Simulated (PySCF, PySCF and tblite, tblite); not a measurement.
# C₆H₁₀O: a path driven as ring inversion, and NMR exchange, part 2 of 4

PySCF and tblite. Atoms count from 0. Earlier steps stand in the parts before.

## 13. Shieldings, start: PBE/pcSseg-1

What the job is given:

```
{"job": {"kind": "nmr", "xc": "PBE", "basis": "pcSseg-1", "pop": false}, "charge": 0, "multiplicity": 1}
C      2.317270     0.082756    -0.094092
C      1.024252     0.165977     0.164338
C      0.182613    -0.994094     0.614291
C     -1.044889    -1.098349    -0.295697
C     -1.751583     0.255983    -0.345346
O     -0.899473     1.270963    -0.820415
C      0.235394     1.440344     0.004890
H      2.859952    -0.839804     0.028268
H      2.887085     0.933953    -0.425896
H     -0.148744    -0.817814     1.643109
H      0.758680    -1.920277     0.594895
H     -0.724872    -1.366726    -1.304266
H     -1.733007    -1.862236     0.068876
H     -2.595772     0.232046    -1.037978
H     -2.122634     0.517359     0.659892
H      0.833898     2.221122    -0.467560
H     -0.085167     1.790826     1.002780
```

Output:

```text
coarse grid: 13808 points
cycle   1  E = -309.2164151706  dE =  7.220e-01  |g| = 7.307e-01  |ddm| = 3.719e+00
cycle   2  E = -308.9611539845  dE =  2.553e-01  |g| = 1.322e+00  |ddm| = 2.482e+00
cycle   3  E = -309.3283012042  dE = -3.671e-01  |g| = 2.338e-01  |ddm| = 1.968e+00
cycle   4  E = -309.3386709837  dE = -1.037e-02  |g| = 6.668e-02  |ddm| = 2.645e-01
cycle   5  E = -309.3395369779  dE = -8.660e-04  |g| = 2.795e-02  |ddm| = 7.737e-02
cycle   6  E = -309.3396607727  dE = -1.238e-04  |g| = 1.853e-02  |ddm| = 3.653e-02
cycle   7  E = -309.3397478811  dE = -8.711e-05  |g| = 1.583e-03  |ddm| = 1.674e-02
cycle   8  E = -309.3397483437  dE = -4.626e-07  |g| = 6.628e-04  |ddm| = 2.058e-03
final grid: 132176 points
cycle   9  E = -309.4142849024  dE = -2.405e-05  |g| = 2.033e-02  |ddm| = 5.065e-02
cycle  10  E = -309.4140685781  dE =  2.163e-04  |g| = 3.922e-02  |ddm| = 4.645e-02
cycle  11  E = -309.4143667511  dE = -2.982e-04  |g| = 4.280e-03  |ddm| = 3.377e-02
cycle  12  E = -309.4143707804  dE = -4.029e-06  |g| = 5.429e-04  |ddm| = 4.592e-03
cycle  13  E = -309.4143708186  dE = -3.829e-08  |g| = 3.838e-04  |ddm| = 7.712e-04
cycle  14  E = -309.4143708570  dE = -3.834e-08  |g| = 6.493e-05  |ddm| = 3.763e-04
cycle  15  E = -309.4143708579  dE = -8.857e-10  |g| = 1.626e-05  |ddm| = 7.760e-05
converged SCF energy = -309.4143708579

GIAO shielding tensors (ppm)
atom      isotropic    diamagn.    paramagn.     s11        s22        s33       span
  0 C       70.016     250.607    -180.591    -22.493     91.327    141.213    163.706
  1 C       28.336     264.423    -236.087    -88.955      9.840    164.123    253.079
  2 C      143.379     246.352    -102.972    137.098    142.272    150.769     13.671
  3 C      147.033     248.401    -101.367    139.851    147.153    154.096     14.245
  4 C      107.887     245.343    -137.456     82.213     95.949    145.498     63.285
  5 O      260.392     395.169    -134.777    214.921    278.799    287.456     72.535
  6 C      102.800     243.170    -140.370     82.948     89.158    136.293     53.345
  7 H       26.637      30.997      -4.360     23.739     25.734     30.438      6.699
  8 H       26.626      30.575      -3.948     23.749     25.648     30.483      6.734
  9 H       29.336      30.473      -1.136     26.754     27.511     33.744      6.990
 10 H       29.181      31.542      -2.361     25.468     28.080     33.996      8.528
 11 H       29.815      30.870      -1.055     26.349     28.487     34.610      8.262
 12 H       30.048      29.738       0.310     26.109     28.011     36.023      9.914
 13 H       27.377      28.372      -0.996     23.106     26.805     32.219      9.114
 14 H       28.030      29.630      -1.600     23.265     28.181     32.645      9.381
 15 H       27.257      30.053      -2.796     23.582     26.819     31.370      7.788
 16 H       27.404      29.201      -1.797     23.746     26.994     31.474      7.728
```

It took 30 s on 1 thread of Intel Xeon Platinum 8488C, shared host; peak memory 0.58 GiB.

Key values: HOMO -5.70 eV, LUMO -0.75 eV; dipole 1.35 D.

## 14. Shieldings, saddle of leg 4: PBE/pcSseg-1

What the job is given:

```
{"job": {"kind": "nmr", "xc": "PBE", "basis": "pcSseg-1", "pop": false}, "charge": 0, "multiplicity": 1}
C      2.265842     0.370066     0.079469
C      0.950808     0.233715     0.170515
C      0.319816    -1.136005     0.233406
C     -1.206422    -1.085211     0.195242
C     -1.630837     0.082281    -0.689012
O     -1.304392     1.297285    -0.060516
C      0.075007     1.462145     0.214636
H      2.920284    -0.484498     0.067073
H      2.736452     1.336608     0.025736
H      0.659193    -1.649011     1.137155
H      0.685469    -1.714857    -0.619655
H     -1.611756    -2.024180    -0.182174
H     -1.608566    -0.911966     1.195405
H     -1.147835     0.006998    -1.675916
H     -2.714036     0.111466    -0.824200
H      0.481711     2.205632    -0.488284
H      0.129260     1.899531     1.221119
```

Output:

```text
coarse grid: 13808 points
cycle   1  E = -309.2023950986  dE =  7.234e-01  |g| = 7.423e-01  |ddm| = 3.713e+00
cycle   2  E = -308.9758343792  dE =  2.266e-01  |g| = 1.278e+00  |ddm| = 2.325e+00
cycle   3  E = -309.3192325418  dE = -3.434e-01  |g| = 2.090e-01  |ddm| = 1.768e+00
cycle   4  E = -309.3272845336  dE = -8.052e-03  |g| = 6.351e-02  |ddm| = 2.221e-01
cycle   5  E = -309.3281016359  dE = -8.171e-04  |g| = 2.432e-02  |ddm| = 8.417e-02
cycle   6  E = -309.3281710892  dE = -6.945e-05  |g| = 1.657e-02  |ddm| = 3.439e-02
cycle   7  E = -309.3282455178  dE = -7.443e-05  |g| = 1.458e-03  |ddm| = 1.528e-02
cycle   8  E = -309.3282459436  dE = -4.258e-07  |g| = 6.403e-04  |ddm| = 1.818e-03
final grid: 132176 points
cycle   9  E = -309.4026797533  dE = -2.880e-05  |g| = 1.930e-02  |ddm| = 4.535e-02
cycle  10  E = -309.4024946478  dE =  1.851e-04  |g| = 3.621e-02  |ddm| = 4.328e-02
cycle  11  E = -309.4027550797  dE = -2.604e-04  |g| = 4.285e-03  |ddm| = 3.109e-02
cycle  12  E = -309.4027590663  dE = -3.987e-06  |g| = 8.391e-04  |ddm| = 4.325e-03
cycle  13  E = -309.4027591903  dE = -1.240e-07  |g| = 5.009e-04  |ddm| = 1.132e-03
cycle  14  E = -309.4027592554  dE = -6.506e-08  |g| = 5.331e-05  |ddm| = 5.225e-04
cycle  15  E = -309.4027592559  dE = -5.249e-10  |g| = 1.575e-05  |ddm| = 6.491e-05
converged SCF energy = -309.4027592559

GIAO shielding tensors (ppm)
atom      isotropic    diamagn.    paramagn.     s11        s22        s33       span
  0 C       69.204     250.482    -181.278    -38.940     92.810    153.741    192.681
  1 C       32.538     261.908    -229.370    -84.966     25.089    157.491    242.457
  2 C      150.621     246.072     -95.451    142.031    145.810    164.021     21.989
  3 C      153.957     248.811     -94.854    139.910    159.359    162.600     22.690
  4 C      112.650     246.383    -133.733     91.078     99.972    146.901     55.823
  5 O      298.427     394.814     -96.386    252.749    289.965    352.568     99.819
  6 C      107.643     241.230    -133.587     79.229     92.431    151.269     72.041
  7 H       26.504      30.941      -4.436     22.933     25.731     30.849      7.916
  8 H       26.549      30.575      -4.026     23.198     25.885     30.565      7.367
  9 H       28.577      30.068      -1.491     23.747     28.256     33.728      9.982
 10 H       28.896      30.974      -2.078     24.250     29.009     33.428      9.178
 11 H       30.048      29.557       0.490     25.678     28.299     36.167     10.489
 12 H       29.926      30.534      -0.609     26.539     27.988     35.250      8.712
 13 H       28.013      30.523      -2.511     23.860     27.086     33.091      9.231
 14 H       27.668      28.513      -0.845     23.336     27.112     32.557      9.221
 15 H       26.603      29.189      -2.587     21.436     27.047     31.324      9.888
 16 H       26.319      28.579      -2.260     22.077     26.473     30.407      8.330
```

It took 29 s on 1 thread of Intel Xeon Platinum 8488C, shared host; peak memory 0.59 GiB.

Key values: HOMO -5.31 eV, LUMO -0.93 eV; dipole 1.31 D.

## 15. Single-point energy, saddle of leg 1: PBE/pcSseg-1

What the job is given:

```
{"job": {"kind": "sp", "xc": "PBE", "basis": "pcSseg-1", "pop": false}, "charge": 0, "multiplicity": 1}
C      2.182958     0.291057     0.655907
C      0.971303     0.162827     0.134854
C      0.251165    -1.163072     0.173548
C     -1.177090    -1.073614    -0.360192
C     -1.749501     0.288806     0.015570
O     -1.094435     1.297487    -0.713256
C      0.305663     1.355478    -0.507329
H      2.694556    -0.544492     1.101808
H      2.711369     1.228726     0.646428
H      0.229545    -1.504664     1.212493
H      0.822697    -1.901858    -0.394409
H     -1.184264    -1.152212    -1.449171
H     -1.789970    -1.877326     0.048328
H     -2.802370     0.373291    -0.261434
H     -1.648990     0.457261     1.099313
H      0.748101     1.514812    -1.500413
H      0.529264     2.247491     0.097954
```

Output:

```text
coarse grid: 13808 points
cycle   1  E = -309.2034113010  dE =  7.243e-01  |g| = 7.419e-01  |ddm| = 3.714e+00
cycle   2  E = -308.9763763362  dE =  2.270e-01  |g| = 1.278e+00  |ddm| = 2.334e+00
cycle   3  E = -309.3201074313  dE = -3.437e-01  |g| = 2.095e-01  |ddm| = 1.778e+00
cycle   4  E = -309.3282015937  dE = -8.094e-03  |g| = 6.347e-02  |ddm| = 2.226e-01
cycle   5  E = -309.3290186251  dE = -8.170e-04  |g| = 2.422e-02  |ddm| = 8.414e-02
cycle   6  E = -309.3290867293  dE = -6.810e-05  |g| = 1.657e-02  |ddm| = 3.433e-02
cycle   7  E = -309.3291611509  dE = -7.442e-05  |g| = 1.466e-03  |ddm| = 1.527e-02
cycle   8  E = -309.3291615823  dE = -4.314e-07  |g| = 6.429e-04  |ddm| = 1.826e-03
final grid: 132176 points
cycle   9  E = -309.4026479213  dE = -2.382e-05  |g| = 1.986e-02  |ddm| = 4.813e-02
cycle  10  E = -309.4024492352  dE =  1.987e-04  |g| = 3.755e-02  |ddm| = 4.438e-02
cycle  11  E = -309.4027265991  dE = -2.774e-04  |g| = 4.358e-03  |ddm| = 3.196e-02
cycle  12  E = -309.4027307911  dE = -4.192e-06  |g| = 8.452e-04  |ddm| = 4.378e-03
cycle  13  E = -309.4027309240  dE = -1.329e-07  |g| = 4.881e-04  |ddm| = 1.162e-03
cycle  14  E = -309.4027309852  dE = -6.115e-08  |g| = 5.154e-05  |ddm| = 5.089e-04
cycle  15  E = -309.4027309857  dE = -5.010e-10  |g| = 1.541e-05  |ddm| = 6.529e-05
converged SCF energy = -309.4027309857
```

It took 22 s on 1 thread of Intel Xeon Platinum 8488C, shared host; peak memory 0.48 GiB.

In short: HOMO -5.30 eV, LUMO -0.93 eV; dipole 1.31 D.

**Single-point energy, minimum 1: PBE/pcSseg-1**

What the job is given:

```
{"job": {"kind": "sp", "xc": "PBE", "basis": "pcSseg-1", "pop": false}, "charge": 0, "multiplicity": 1}
C      2.056470     0.367389     0.894616
C      0.980550     0.162492     0.153435
C      0.289908    -1.173221     0.051517
C     -1.155614    -0.985161    -0.417788
C     -1.688373     0.316679     0.172102
O     -1.036425     1.448670    -0.365369
C      0.338359     1.248158    -0.662583
H      2.508541    -0.427203     1.464519
H      2.534743     1.329965     0.949519
H      0.308983    -1.663785     1.026963
H      0.833862    -1.813801    -0.648634
H     -1.203265    -0.922292    -1.506607
H     -1.777459    -1.821507    -0.098437
H     -2.749269     0.455630    -0.052224
H     -1.559915     0.296084     1.266729
H      0.439691     0.989353    -1.730499
H      0.829257     2.210975    -0.497371
```

Output:

```text
coarse grid: 13808 points
cycle   1  E = -309.2078965302  dE =  7.219e-01  |g| = 7.355e-01  |ddm| = 3.733e+00
cycle   2  E = -308.9806136167  dE =  2.273e-01  |g| = 1.281e+00  |ddm| = 2.288e+00
cycle   3  E = -309.3223989592  dE = -3.418e-01  |g| = 2.115e-01  |ddm| = 1.746e+00
cycle   4  E = -309.3306426847  dE = -8.244e-03  |g| = 6.241e-02  |ddm| = 2.253e-01
cycle   5  E = -309.3314662801  dE = -8.236e-04  |g| = 2.036e-02  |ddm| = 7.434e-02
cycle   6  E = -309.3315092472  dE = -4.297e-05  |g| = 1.600e-02  |ddm| = 2.841e-02
cycle   7  E = -309.3315755634  dE = -6.632e-05  |g| = 1.402e-03  |ddm| = 1.466e-02
cycle   8  E = -309.3315759359  dE = -3.725e-07  |g| = 6.113e-04  |ddm| = 1.824e-03
final grid: 132176 points
cycle   9  E = -309.4049103537  dE = -2.181e-05  |g| = 2.032e-02  |ddm| = 5.504e-02
cycle  10  E = -309.4046959934  dE =  2.144e-04  |g| = 3.899e-02  |ddm| = 4.456e-02
cycle  11  E = -309.4049926916  dE = -2.967e-04  |g| = 4.180e-03  |ddm| = 3.200e-02
cycle  12  E = -309.4049965201  dE = -3.828e-06  |g| = 6.572e-04  |ddm| = 4.226e-03
cycle  13  E = -309.4049965801  dE = -6.001e-08  |g| = 4.622e-04  |ddm| = 9.310e-04
cycle  14  E = -309.4049966356  dE = -5.550e-08  |g| = 5.805e-05  |ddm| = 4.611e-04
cycle  15  E = -309.4049966363  dE = -6.892e-10  |g| = 1.582e-05  |ddm| = 7.234e-05
converged SCF energy = -309.4049966363
```

Wall time 21 s (1 thread of Intel Xeon Platinum 8488C, shared host); peak memory 0.47 GiB.

In short: HOMO -5.41 eV, LUMO -0.87 eV; dipole 1.59 D.

## 16. Single-point energy, minimum 2: PBE/pcSseg-1

What the job is given:

```
{"job": {"kind": "sp", "xc": "PBE", "basis": "pcSseg-1", "pop": false}, "charge": 0, "multiplicity": 1}
C      2.339478     0.166272     0.026291
C      1.030057     0.179597     0.203303
C      0.210957    -1.016973     0.585997
C     -1.003933    -1.087371    -0.342363
C     -1.818331     0.217087    -0.224302
O     -1.132094     1.231377     0.474482
C      0.182679     1.415148     0.006850
H      2.918395    -0.731833     0.156839
H      2.883397     1.053426    -0.250855
H     -0.136976    -0.891925     1.615631
H      0.801667    -1.931034     0.526027
H     -0.654202    -1.221091    -1.368024
H     -1.627881    -1.943567    -0.085826
H     -2.092640     0.580527    -1.227778
H     -2.735300     0.058438     0.347265
H      0.170788     1.692358    -1.061556
H      0.584766     2.259093     0.573090
```

Output:

```text
coarse grid: 13808 points
cycle   1  E = -309.2113552988  dE =  7.249e-01  |g| = 7.309e-01  |ddm| = 3.720e+00
cycle   2  E = -308.9846730182  dE =  2.267e-01  |g| = 1.273e+00  |ddm| = 2.437e+00
cycle   3  E = -309.3252444720  dE = -3.406e-01  |g| = 2.097e-01  |ddm| = 1.902e+00
cycle   4  E = -309.3332595032  dE = -8.015e-03  |g| = 6.116e-02  |ddm| = 2.451e-01
cycle   5  E = -309.3340852017  dE = -8.257e-04  |g| = 1.440e-02  |ddm| = 7.183e-02
cycle   6  E = -309.3341150360  dE = -2.983e-05  |g| = 8.444e-03  |ddm| = 1.924e-02
cycle   7  E = -309.3341330562  dE = -1.802e-05  |g| = 1.723e-03  |ddm| = 8.343e-03
cycle   8  E = -309.3341336852  dE = -6.290e-07  |g| = 6.711e-04  |ddm| = 2.111e-03
final grid: 132176 points
cycle   9  E = -309.4074175074  dE = -2.656e-05  |g| = 1.907e-02  |ddm| = 4.660e-02
cycle  10  E = -309.4072359671  dE =  1.815e-04  |g| = 3.604e-02  |ddm| = 4.453e-02
cycle  11  E = -309.4074898904  dE = -2.539e-04  |g| = 4.059e-03  |ddm| = 3.222e-02
cycle  12  E = -309.4074935117  dE = -3.621e-06  |g| = 5.874e-04  |ddm| = 4.283e-03
cycle  13  E = -309.4074935497  dE = -3.799e-08  |g| = 4.639e-04  |ddm| = 9.354e-04
cycle  14  E = -309.4074936055  dE = -5.575e-08  |g| = 4.863e-05  |ddm| = 4.509e-04
cycle  15  E = -309.4074936059  dE = -4.351e-10  |g| = 1.680e-05  |ddm| = 6.685e-05
converged SCF energy = -309.4074936059
```

It took 22 s on 1 thread of Intel Xeon Platinum 8488C, shared host; peak memory 0.47 GiB.

In short: HOMO -5.67 eV, LUMO -0.67 eV; dipole 1.15 D.

**Single-point energy, saddle of leg 3: PBE/pcSseg-1**

What the job is given:

```
{"job": {"kind": "sp", "xc": "PBE", "basis": "pcSseg-1", "pop": false}, "charge": 0, "multiplicity": 1}
C      2.153367     0.316645    -0.355742
C      0.937153     0.230739     0.157617
C      0.297496    -1.075719     0.537331
C     -1.180896    -1.116142     0.102612
C     -1.509417     0.131362    -0.716794
O     -1.267161     1.299925     0.028068
C      0.092510     1.446953     0.416011
H      2.760543    -0.557388    -0.520096
H      2.596893     1.263371    -0.613498
H      0.364580    -1.187379     1.623268
H      0.858189    -1.896375     0.088388
H     -1.385925    -2.005914    -0.492649
H     -1.834364    -1.132625     0.975941
H     -0.918173     0.135642    -1.645793
H     -2.570690     0.164353    -0.971770
H      0.513092     2.317072    -0.106466
H      0.092803     1.665481     1.493574
```

Output:

```text
coarse grid: 13808 points
cycle   1  E = -309.2083879442  dE =  7.175e-01  |g| = 7.327e-01  |ddm| = 3.735e+00
cycle   2  E = -308.9837358933  dE =  2.247e-01  |g| = 1.274e+00  |ddm| = 2.269e+00
cycle   3  E = -309.3222628434  dE = -3.385e-01  |g| = 2.086e-01  |ddm| = 1.726e+00
cycle   4  E = -309.3302010662  dE = -7.938e-03  |g| = 6.284e-02  |ddm| = 2.261e-01
cycle   5  E = -309.3310413524  dE = -8.403e-04  |g| = 1.990e-02  |ddm| = 7.528e-02
cycle   6  E = -309.3310814688  dE = -4.012e-05  |g| = 1.572e-02  |ddm| = 2.857e-02
cycle   7  E = -309.3311456467  dE = -6.418e-05  |g| = 1.397e-03  |ddm| = 1.453e-02
cycle   8  E = -309.3311460174  dE = -3.707e-07  |g| = 6.163e-04  |ddm| = 1.856e-03
final grid: 132176 points
cycle   9  E = -309.4056072352  dE = -1.906e-05  |g| = 2.016e-02  |ddm| = 4.603e-02
cycle  10  E = -309.4053997471  dE =  2.075e-04  |g| = 3.844e-02  |ddm| = 4.439e-02
cycle  11  E = -309.4056882072  dE = -2.885e-04  |g| = 4.148e-03  |ddm| = 3.181e-02
cycle  12  E = -309.4056919731  dE = -3.766e-06  |g| = 6.150e-04  |ddm| = 4.175e-03
cycle  13  E = -309.4056920223  dE = -4.917e-08  |g| = 4.379e-04  |ddm| = 9.184e-04
cycle  14  E = -309.4056920727  dE = -5.035e-08  |g| = 6.000e-05  |ddm| = 4.451e-04
cycle  15  E = -309.4056920734  dE = -7.387e-10  |g| = 1.602e-05  |ddm| = 7.219e-05
converged SCF energy = -309.4056920734
```

It took 21 s on 1 thread of Intel Xeon Platinum 8488C, shared host; peak memory 0.48 GiB.

Key values: HOMO -5.40 eV, LUMO -0.84 eV; dipole 1.34 D.

## 17. Single-point energy, minimum 3: PBE/pcSseg-1

What the job is given:

```
{"job": {"kind": "sp", "xc": "PBE", "basis": "pcSseg-1", "pop": false}, "charge": 0, "multiplicity": 1}
C      2.225945     0.390549    -0.191555
C      0.959744     0.238700     0.158616
C      0.314066    -1.108499     0.358044
C     -1.207578    -0.986888     0.236624
C     -1.523744     0.069668    -0.817125
O     -1.140437     1.364291    -0.401833
C      0.037116     1.401106     0.392234
H      2.874289    -0.456230    -0.343825
H      2.666709     1.363269    -0.325286
H      0.584234    -1.501854     1.342273
H      0.697318    -1.806251    -0.389510
H     -1.650327    -1.941610    -0.047405
H     -1.647476    -0.677305     1.186605
H     -1.006578    -0.189761    -1.755431
H     -2.597009     0.131180    -1.015886
H      0.529774     2.349750     0.162936
H     -0.250103     1.411425     1.457631
```

Output:

```text
coarse grid: 13808 points
cycle   1  E = -309.2072520479  dE =  7.204e-01  |g| = 7.353e-01  |ddm| = 3.730e+00
cycle   2  E = -308.9807767827  dE =  2.265e-01  |g| = 1.279e+00  |ddm| = 2.286e+00
cycle   3  E = -309.3217663833  dE = -3.410e-01  |g| = 2.113e-01  |ddm| = 1.744e+00
cycle   4  E = -309.3299862948  dE = -8.220e-03  |g| = 6.237e-02  |ddm| = 2.250e-01
cycle   5  E = -309.3308090966  dE = -8.228e-04  |g| = 2.032e-02  |ddm| = 7.419e-02
cycle   6  E = -309.3308518732  dE = -4.278e-05  |g| = 1.596e-02  |ddm| = 2.836e-02
cycle   7  E = -309.3309179065  dE = -6.603e-05  |g| = 1.399e-03  |ddm| = 1.462e-02
cycle   8  E = -309.3309182771  dE = -3.706e-07  |g| = 6.107e-04  |ddm| = 1.820e-03
final grid: 132176 points
cycle   9  E = -309.4049223645  dE = -2.712e-05  |g| = 2.104e-02  |ddm| = 5.174e-02
cycle  10  E = -309.4046865204  dE =  2.358e-04  |g| = 4.082e-02  |ddm| = 4.681e-02
cycle  11  E = -309.4050099449  dE = -3.234e-04  |g| = 4.241e-03  |ddm| = 3.374e-02
cycle  12  E = -309.4050139028  dE = -3.958e-06  |g| = 7.538e-04  |ddm| = 4.269e-03
cycle  13  E = -309.4050139937  dE = -9.092e-08  |g| = 4.846e-04  |ddm| = 1.002e-03
cycle  14  E = -309.4050140547  dE = -6.096e-08  |g| = 5.741e-05  |ddm| = 4.920e-04
cycle  15  E = -309.4050140553  dE = -6.527e-10  |g| = 1.596e-05  |ddm| = 7.130e-05
converged SCF energy = -309.4050140553
```

Run time: 22 s. Hardware: 1 thread of Intel Xeon Platinum 8488C, shared host; peak memory 0.48 GiB.

Key values: HOMO -5.41 eV, LUMO -0.87 eV; dipole 1.59 D.

(Part 2 of 4 ends here.)
